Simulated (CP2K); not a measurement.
# Si2H4ClF (SMILES F[SiH]([SiH3])Cl): GFN1-xTB, part 2 of 2

CP2K 2026.2. The steps go on from the part before.

## 3. The distorted shape

Contents of gas.inp:

```
&FORCE_EVAL
    METHOD QS
    &DFT
        ! Quickstep
        &QS
            METHOD XTB
            EPS_DEFAULT 1.0E-10
            &XTB
                GFN_TYPE TBLITE
                &TBLITE
                    METHOD GFN1
                &END TBLITE
                CHECK_ATOMIC_CHARGES F
            &END XTB
        &END QS
        &POISSON
            PERIODIC NONE
            POISSON_SOLVER ANALYTIC
        &END POISSON
        ! SCF settings
        &SCF
            SCF_GUESS ATOMIC
            EPS_SCF 1.0E-06
            MAX_SCF 150
            ADDED_MOS 2
            &DIAGONALIZATION
                ALGORITHM STANDARD
            &END DIAGONALIZATION
            &MIXING
                METHOD DIRECT_P_MIXING
                ALPHA 0.4
            &END MIXING
            &SMEAR ON
                METHOD FERMI_DIRAC
                ELECTRONIC_TEMPERATURE [K] 300
            &END SMEAR
        &END SCF
        &PRINT
            &MOMENTS
                PERIODIC F
                REFERENCE COM
                MAX_MOMENT 1
            &END MOMENTS
            &MO ON
                ENERGIES T
                OCCUPATION_NUMBERS T
                NDIGITS 6
                &EACH
                    QS_SCF 0
                &END EACH
                ADD_LAST NUMERIC
            &END MO
            &HIRSHFELD OFF
            &END HIRSHFELD
        &END PRINT
    &END DFT
    ! structure
    &SUBSYS
        &CELL
            ABC 18.9 19.5 19.9
            PERIODIC NONE
        &END CELL
        &COORD
            F     -1.475946     1.670392     0.269905
            Si    -0.529846     0.686392    -0.558995
            Si     0.392054    -0.919408     0.870005
            Cl    -1.681046    -0.256508    -1.967195
            H      0.596600     1.655400    -1.392300
            H      1.208754    -0.257508     1.921005
            H      1.256554    -1.820208     0.064305
            H     -0.703546    -1.700508     1.498305
        &END COORD
        &TOPOLOGY
            &CENTER_COORDINATES
            &END CENTER_COORDINATES
        &END TOPOLOGY
    &END SUBSYS
&END FORCE_EVAL
&GLOBAL
    PROJECT gas
    RUN_TYPE ENERGY
    PRINT_LEVEL MEDIUM
&END GLOBAL
```

Started as:

```
$ OMP_NUM_THREADS=1 cp2k.psmp gas.inp > gas.out
```

Output:

```text
CP2K| version string:                                       CP2K version 2026.2
 CP2K| Input file name                                                   gas.inp

 GLOBAL| Basis set file name                                           BASIS_SET
 GLOBAL| Potential file name                                           POTENTIAL
 GLOBAL| Coordinate file name                                      __STD_INPUT__
 GLOBAL| Method name                                                        CP2K
 GLOBAL| Project name                                                        gas
 GLOBAL| Run type                                                         ENERGY
 GLOBAL| FFT library                                                       FFTW3
 GLOBAL| Diagonalization library                                       ScaLAPACK
 GLOBAL| Global print level                                               MEDIUM
 GLOBAL| Total number of message passing processes                             1
 GLOBAL| Number of threads for this process                                    1
 GLOBAL| CPU model name                                                  UNKNOWN

 CELL| Volume [angstrom^3]:                                          7334.145000
 CELL| Vector a [angstrom]:      18.900     0.000     0.000   |a| =    18.900000
 CELL| Vector b [angstrom]:       0.000    19.500     0.000   |b| =    19.500000
 CELL| Vector c [angstrom]:       0.000     0.000    19.900   |c| =    19.900000
 CELL| Angle (b,c), alpha [degree]:                                    90.000000
 CELL| Angle (a,c), beta  [degree]:                                    90.000000
 CELL| Angle (a,b), gamma [degree]:                                    90.000000
 CELL| Numerically orthorhombic:                                             YES
 CELL| Periodicity                                                          NONE

 GENERATE|  Preliminary Number of Bonds generated:                             0
 GENERATE|  Achieved consistency in connectivity generation.

                  #####   #####        #     #   #     #       #
                 #     # #     #      #    ##### #     #   # #####  ####
                 #     # #           #       #   ###   #       #   #    #
                 #     #  #####     #        #   #  #  #   #   #   ######
                 #   # #       #   #         #   #   # #   #   #   #
                 #    #  #     #  #          #   #  #  # # #   #    #   #
                  #### #  #####  #           #   ###   ##  #   #     ###

                                   GFN1-xTB
                                 Version 0.0

 xTB| Parameter file                                             xTB1_parameters
 xTB| Basis expansion STO-NG                                                   6
 xTB| Basis expansion STO-NG for Hydrogen                                      4
 xTB| Repulsive pair potential accuracy                               0.1000E-09
 xTB| Repulsive enhancement factor                                      0.000000
 xTB| Halogen interaction potential                                            T
 xTB| Halogen interaction potential cutoff radius                         20.000
 xTB| Nonbonded interactions                                                   F
 xTB| vdW potential type:                                              DFTD3(BJ)
 xTB| D3 Dispersion: Parameter                                         dftd3.dat
 xTB| Huckel constants ks kp kd                        1.850     2.250     2.000
 xTB| Huckel constants ksp k2sh                                  2.080     2.850
 xTB| Mataga-Nishimoto exponent                                            2.000
 xTB| Repulsion potential exponent                                         1.500
 xTB| Coordination number scaling kcn(s) kcn(p) kc     0.006    -0.003    -0.005
 xTB| Electronegativity scaling                                           -0.007
 xTB| Halogen potential scaling kxr kx2                          1.300     0.440
 xTB| SCC mixer:                                                       AUTO
 xTB| tblite accuracy:                                                 1.000E+00
 xTB| tblite SCC mixer damping:                                            0.400
 xTB| tblite SCC mixer iterations:                                           250
 xTB| tblite SCC mixer memory:                                               250
 xTB| tblite SCC mixer solver:                                         GVD
 xTB| tblite SCC mixer omega0:                                         1.000E-02
 xTB| tblite SCC mixer min weight:                                     1.000E+00
 xTB| tblite SCC mixer max weight:                                     1.000E+05
 xTB| tblite SCC mixer weight factor:                                  1.000E-02

 ATOMIC KIND INFORMATION

  1. Atomic kind: F                                     Number of atoms:       1

     Orbital Basis Set                                                 F _STO-6G

       Number of orbital shell sets:                                           2
       Number of orbital shells:                                               2
       Number of primitive Cartesian functions:                               12
       Number of Cartesian basis functions:                                    4
       Number of spherical basis functions:                                    4
       Norm type:                                                              3

     AE Potential information for                                       Fluorine
       Gaussian exponent of the core charge distribution:               3.858025
       Electronic configuration (s p d ...):                       2   5   0   0

  2. Atomic kind: Si                                    Number of atoms:       2

     Orbital Basis Set                                                 Si_STO-6G

       Number of orbital shell sets:                                           3
       Number of orbital shells:                                               3
       Number of primitive Cartesian functions:                               16
       Number of Cartesian basis functions:                                   10
       Number of spherical basis functions:                                    9
       Norm type:                                                              3

     AE Potential information for                                        Silicon
       Gaussian exponent of the core charge distribution:               1.623245
       Electronic configuration (s p d ...):                       2   2   0   0

  3. Atomic kind: Cl                                    Number of atoms:       1

     Orbital Basis Set                                                 Cl_STO-6G

       Number of orbital shell sets:                                           3
       Number of orbital shells:                                               3
       Number of primitive Cartesian functions:                               16
       Number of Cartesian basis functions:                                   10
       Number of spherical basis functions:                                    9
       Norm type:                                                              3

     AE Potential information for                                       Chlorine
       Gaussian exponent of the core charge distribution:               2.040608
       Electronic configuration (s p d ...):                       2   5   0   0

  4. Atomic kind: H                                     Number of atoms:       4

     Orbital Basis Set                                                 H _STO-7G

       Number of orbital shell sets:                                           2
       Number of orbital shells:                                               2
       Number of primitive Cartesian functions:                               11
       Number of Cartesian basis functions:                                    2
       Number of spherical basis functions:                                    2
       Norm type:                                                              3

     AE Potential information for                                       Hydrogen
       Gaussian exponent of the core charge distribution:              12.500000
       Electronic configuration (s p d ...):                       1   0   0   0

 MOLECULE KIND INFORMATION

 All atoms are their own molecule, skipping detailed information

 TOTAL NUMBERS AND MAXIMUM NUMBERS

  Total number of            - Atomic kinds:                                   4
                             - Atoms:                                          8
                             - Shell sets:                                    19
                             - Shells:                                        19
                             - Primitive Cartesian functions:                104
                             - Cartesian basis functions:                     42
                             - Spherical basis functions:                     39

  Maximum angular momentum of the orbital basis functions:                     2

 MODULE QUICKSTEP: ATOMIC COORDINATES IN ANGSTROM

   Atom Kind Element         X             Y             Z       Z(eff)     Mass
      1    1 F     9      8.186300     11.495300     10.243000   7.0000  18.9984
      2    2 Si   14      9.132400     10.511300      9.414100   4.0000  28.0855
      3    2 Si   14     10.054300      8.905500     10.843100   4.0000  28.0855
[... 4 lines of this table left out ...]
      8    4 H     1      8.958700      8.124400     11.471400   1.0000   1.0079

 SCF PARAMETERS         Density guess:                                    ATOMIC
                        --------------------------------------------------------
                        max_scf:                                             150
                        max_scf_history:                                       0
                        max_diis:                                              4
                        --------------------------------------------------------
                        eps_scf:                                        1.00E-06
                        eps_scf_history:                                0.00E+00
                        eps_diis:                                       1.00E-01
                        eps_eigval:                                     1.00E-05
                        --------------------------------------------------------
                        level_shift [a.u.]:                             0.000000
                        added MOs                                        26    0
                        --------------------------------------------------------
                        Mixing method:                           DIRECT_P_MIXING
                        --------------------------------------------------------
                        Smear method:                                FERMI_DIRAC
                        Electronic temperature [K]:                        300.0
                        Electronic temperature [a.u.]:                  9.50E-04
                        Accuracy threshold:                             1.00E-10
                        --------------------------------------------------------
                        No outer SCF

 PW_GRID| Information for grid number                                          1
 PW_GRID| Cutoff [a.u.]                                                      1.0
 PW_GRID| spherical cutoff:                                                   NO
 PW_GRID|   Bounds   1             -9       8                Points:          18
 PW_GRID|   Bounds   2             -9       8                Points:          18
 PW_GRID|   Bounds   3             -9       8                Points:          18
 PW_GRID| Volume element (a.u.^3)   8.486         Volume (a.u.^3)     49493.2643
 PW_GRID| Grid span                                                    FULLSPACE

 POISSON| Solver                                                        ANALYTIC
 POISSON| Periodicity                                                       NONE

 Extrapolation method: initial_guess

 Number of electrons:                                                         26
 Number of occupied orbitals:                                                 13
 Number of molecular orbitals:                                                39

 Number of orbital functions:                                                 39
 Number of independent orbital functions:                                     39

 SCF WAVEFUNCTION OPTIMIZATION

  Step     Update method      Time    Convergence         Total energy    Change
  ------------------------------------------------------------------------------
     1 TBLite/Diag 0.40E+00    0.0     0.40114176       -15.1080914089 -1.51E+01
     2 TBLite/Diag 0.40E+00    0.0     0.38317355       -15.3196152987 -2.12E-01
     3 TBLite/Diag 0.40E+00    0.0     0.14659147       -15.3905669649 -7.10E-02
     4 TBLite/Diag 0.40E+00    0.0     0.01947333       -15.3931154238 -2.55E-03
     5 TBLite/Diag 0.40E+00    0.0     0.00504583       -15.3931656028 -5.02E-05
     6 TBLite/Diag 0.40E+00    0.0     0.00302300       -15.3931690794 -3.48E-06
     7 TBLite/Diag 0.40E+00    0.0     0.00123194       -15.3931715231 -2.44E-06
     8 TBLite/Diag 0.40E+00    0.0     0.00032074       -15.3931715856 -6.25E-08
     9 TBLite/Diag 0.40E+00    0.0     0.00015738       -15.3931716525 -6.69E-08
    10 TBLite/Diag 0.40E+00    0.0     0.00002990       -15.3931716547 -2.27E-09
    11 TBLite/Diag 0.40E+00    0.0     0.00000473       -15.3931716549 -1.06E-10
    12 TBLite/Diag 0.40E+00    0.0     0.00000061       -15.3931716549 -2.08E-13

  *** SCF run converged in    12 steps ***

  Core Hamiltonian energy:                                    -15.46476654444382
  Repulsive potential energy:                                   0.05650809810079
  Electrostatic energy:                                         0.01795292238355
  Self-consistent dispersion energy:                            0.00000000000000
  Non-self consistent dispersion energy:                       -0.00286613089330
  Correction for halogen bonding:                               0.00000000000000
  Electronic entropic energy:                                  -0.00000000000000
  Fermi energy:                                                -0.28478405340788

  Total energy:                                               -15.39317165485278
  Total energy (extrapolated to T->0):                        -15.39317165485278

 MULLIKEN POPULATION ANALYSIS

  # Atom   Element   Kind        Atomic population                    Net charge
       1     F          1                 7.230954                     -0.230954
       2     Si         2                 3.604472                      0.395528
       3     Si         2                 3.778752                      0.221248
[... 4 lines of this table left out ...]
       8     H          4                 1.065410                     -0.065410
 # Total charge                          26.000000                      0.000000

 TB_DIPOLE| Dipole type                                             non-periodic
 TB_DIPOLE| Ref. Point [Bohr]      16.78993450      18.79642013      17.96014318
 TB_DIPOLE| Moment [a.u.]           0.36398526      -0.31914046      -0.05217240
 TB_DIPOLE| Moment [Debye]          0.92515816      -0.81117406      -0.13260900
 TB_DIPOLE| Derivative [a.u.]       0.00000000       0.00000000       0.00000000

 MO| EIGENVALUES AND OCCUPATION NUMBERS
 MO|
 MO|  Index      Eigenvalue [a.u.]        Eigenvalue [eV]             Occupation
 MO|      1              -0.918303             -24.988305               2.000000
 MO|      2              -0.842909             -22.936731               2.000000
 MO|      3              -0.649637             -17.677533               2.000000
[... 35 lines of this table left out ...]
 MO|     39               1.386220              37.720974               0.000000
 MO| Sum:                                                              26.000000
 MO| E(Fermi):           -0.284784 a.u.         -7.749368 eV
 MO| Band gap:            0.162707 a.u.          4.427476 eV

 ENERGY| Total FORCE_EVAL ( QS ) energy [hartree]            -15.393171654852779

 MEMORY| Estimated peak process memory [MiB]                                 144

 -------------------------------------------------------------------------------
 ----                             MULTIGRID INFO                            ----
 -------------------------------------------------------------------------------
 total grid count     :          3080              cutoff [a.u.]            1.00

 -------------------------------------------------------------------------------
 -                                                                             -
 -                                T I M I N G                                  -
 -                                                                             -
 -------------------------------------------------------------------------------
 SUBROUTINE                       CALLS  ASD         SELF TIME        TOTAL TIME
                                MAXIMUM       AVERAGE  MAXIMUM  AVERAGE  MAXIMUM
 CP2K                                 1  1.0    0.002    0.002    0.023    0.023
 qs_energies                          1  2.0    0.000    0.000    0.017    0.017
 scf_env_do_scf                       1  3.0    0.000    0.000    0.014    0.014
 scf_env_do_scf_inner_loop           12  4.0    0.001    0.001    0.014    0.014
 qs_scf_new_mos                      12  5.0    0.000    0.000    0.012    0.012
 calculate_dm_sparse                 13  6.0    0.000    0.000    0.006    0.006
 cp_dbcsr_plus_fm_fm_t               13  7.0    0.000    0.000    0.006    0.006
 dbcsr_multiply_generic              13  8.0    0.000    0.000    0.005    0.005
 qs_init_subsys                       1  2.0    0.001    0.001    0.004    0.004
 eigensolver                         13  6.0    0.000    0.000    0.003    0.003
 copy_dbcsr_to_fm                    25  6.4    0.000    0.000    0.002    0.002
 make_m2s                            26  9.0    0.000    0.000    0.002    0.002
 cp_fm_syevd                         13  7.0    0.002    0.002    0.002    0.002
 dbcsr_complete_redistribute         51  8.2    0.001    0.001    0.002    0.002
 qs_diis_b_step                      11  6.0    0.000    0.000    0.002    0.002
 -------------------------------------------------------------------------------

 -------------------------------------------------------------------------------
```

It took 0.2 s on 1 thread of Arm Neoverse V2, shared host.

## 4. What came out

The summary covers parts 1 to 2.

Level: GFN1-xTB.

| quantity | value |
| --- | --- |
| first shape: total energy | -15.40557 Eh |
| first shape: dipole moment (from atomic charges alone) | 1.28 D |
| first shape: HOMO energy | -11.30 eV |
| first shape: LUMO energy | -6.81 eV |
| first shape: HOMO–LUMO gap | 4.49 eV |
| first shape: dispersion energy | -7.45 kJ/mol |
| distorted shape: total energy | -15.39317 Eh |
| distorted shape: dipole moment (from atomic charges alone) | 1.24 D |
| distorted shape: HOMO energy | -11.28 eV |
| distorted shape: LUMO energy | -6.85 eV |
| distorted shape: HOMO–LUMO gap | 4.43 eV |
| distorted shape: dispersion energy | -7.53 kJ/mol |
| energy change with the Si2–H5 bond stretched from 1.481 to 1.704 Å | 0.337 eV |

With the Si2–H5 bond stretched from 1.481 to 1.704 Å the energy rises by 0.34 eV (7.8 kcal/mol). The first shape isn't relaxed at this level, so the change isn't measured from a minimum. The dipole (first shape) comes from point charges on the atoms alone, without atomic dipoles, so it is partial. The dipole (distorted shape) comes from point charges on the atoms alone, without atomic dipoles, so it is partial.
